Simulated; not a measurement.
# K4BeAs2: the cost of one run

Computed with an electronic-structure code (DFT PBE, scalar-relativistic, plane waves, PAW, unless a step's input says otherwise).

## Step 1: The system as given

Symmetry: P-3m1, No. 164, trigonal system. The conventional cell has a = 5.681 Å, b = 5.681 Å, c = 33.050 Å, α = 90.00°, β = 90.00°, γ = 120.00°. K (site symmetry 3m) is surrounded by 3 As at 3.48 Å and 3 K at 3.91 Å. As (site symmetry 3m) is surrounded by 1 Be at 2.06 Å. K (site symmetry 3m) is surrounded by 3 As at 3.42 Å and 3 Be at 3.46 Å and 6 K at 3.91 to 3.95 Å. Be (site symmetry 3m) has 2 As at 2.06 Å as nearest neighbours. K (site symmetry 3m) is surrounded by 4 As at 3.31 to 3.48 Å.

Structure file:

```cif
data_structure
_symmetry_space_group_name_H-M 'P 1'
_symmetry_Int_Tables_number 1
_cell_length_a 5.6807
_cell_length_b 5.6807
_cell_length_c 33.0502
_cell_angle_alpha 90.000
_cell_angle_beta 90.000
_cell_angle_gamma 120.000
_cell_volume 923.65
loop_
_atom_site_label
_atom_site_type_symbol
_atom_site_fract_x
_atom_site_fract_y
_atom_site_fract_z
_atom_site_occupancy
K1 K 0.00000 0.00000 0.27231 1
As1 As 0.66667 0.33333 0.30756 1
K2 K 0.33333 0.66667 0.33647 1
Be1 Be 0.66667 0.33333 0.36989 1
K3 K 0.00000 0.00000 0.40332 1
As2 As 0.66667 0.33333 0.43223 1
K4 K 0.33333 0.66667 0.46748 1
K5 K 0.66667 0.33333 0.53252 1
As3 As 0.33333 0.66667 0.56777 1
K6 K 0.00000 0.00000 0.59668 1
Be2 Be 0.33333 0.66667 0.63011 1
K7 K 0.66667 0.33333 0.66353 1
As4 As 0.33333 0.66667 0.69244 1
K8 K 0.00000 0.00000 0.72769 1
```

Slab cut from the bulk at the bulk's listed lattice constants, lower half held.

## Step 2: Relaxing the atoms

input.yaml reads:

```yaml
crystal:
  lattice:
    - [5.68069978, 0.0, 0.0]
    - [-2.84034989, 4.91963032, 0.0]
    - [0.0, 0.0, 33.0501718382]
  atoms:
    - { symbol: K, position: [0.0, 0.0, 0.2723132589] }
    - { symbol: As, position: [0.66666667, 0.33333333, 0.3075613591] }
    - { symbol: K, position: [0.33333333, 0.66666667, 0.3364707492] }
    - { symbol: Be, position: [0.66666667, 0.33333333, 0.3698947794] }
    - { symbol: K, position: [0.0, 0.0, 0.4033188095] }
    - { symbol: As, position: [0.66666667, 0.33333333, 0.4322281897] }
    - { symbol: K, position: [0.33333333, 0.66666667, 0.4674762998] }
    - { symbol: K, position: [0.66666667, 0.33333333, 0.5325237002] }
    - { symbol: As, position: [0.33333333, 0.66666667, 0.5677718103] }
    - { symbol: K, position: [0.0, 0.0, 0.5966811905] }
    - { symbol: Be, position: [0.33333333, 0.66666667, 0.6301052206] }
    - { symbol: K, position: [0.66666667, 0.33333333, 0.6635292508] }
    - { symbol: As, position: [0.33333333, 0.66666667, 0.6924386409] }
    - { symbol: K, position: [0.0, 0.0, 0.7276867411] }
basis:
  ecutwfc: 420.0
  fft_grid_basis: typed
kpoints:
  mp_grid: { grid: [6, 6, 1] }
hamiltonian:
  xc: pbe
  pseudopotentials: { kind: paw }
scf:
  occupations: { method: gaussian, width: 0.05 }
output:
  forces: true
  eigenvalues: true
efield:
  axis: 3
  dipole_correction: true
  ramp_width: 0.04
relax:
  adjacent_minimum: "off"
  f_tol: 0.04
  max_steps: 40
  constraints: [{ sites: [0, 1, 2, 3, 4, 5, 6] }]
```

Run with:

```console
dft run input.yaml --threads 2 --pin off --max-ram 4423MiB --backend cpu --events-out ev --progress --plain --runs-dir out
```

What time and memory should one allow on 2 threads of Arm Neoverse N1, shared host?

About 2.8 min, with a peak of 1.4 GiB.
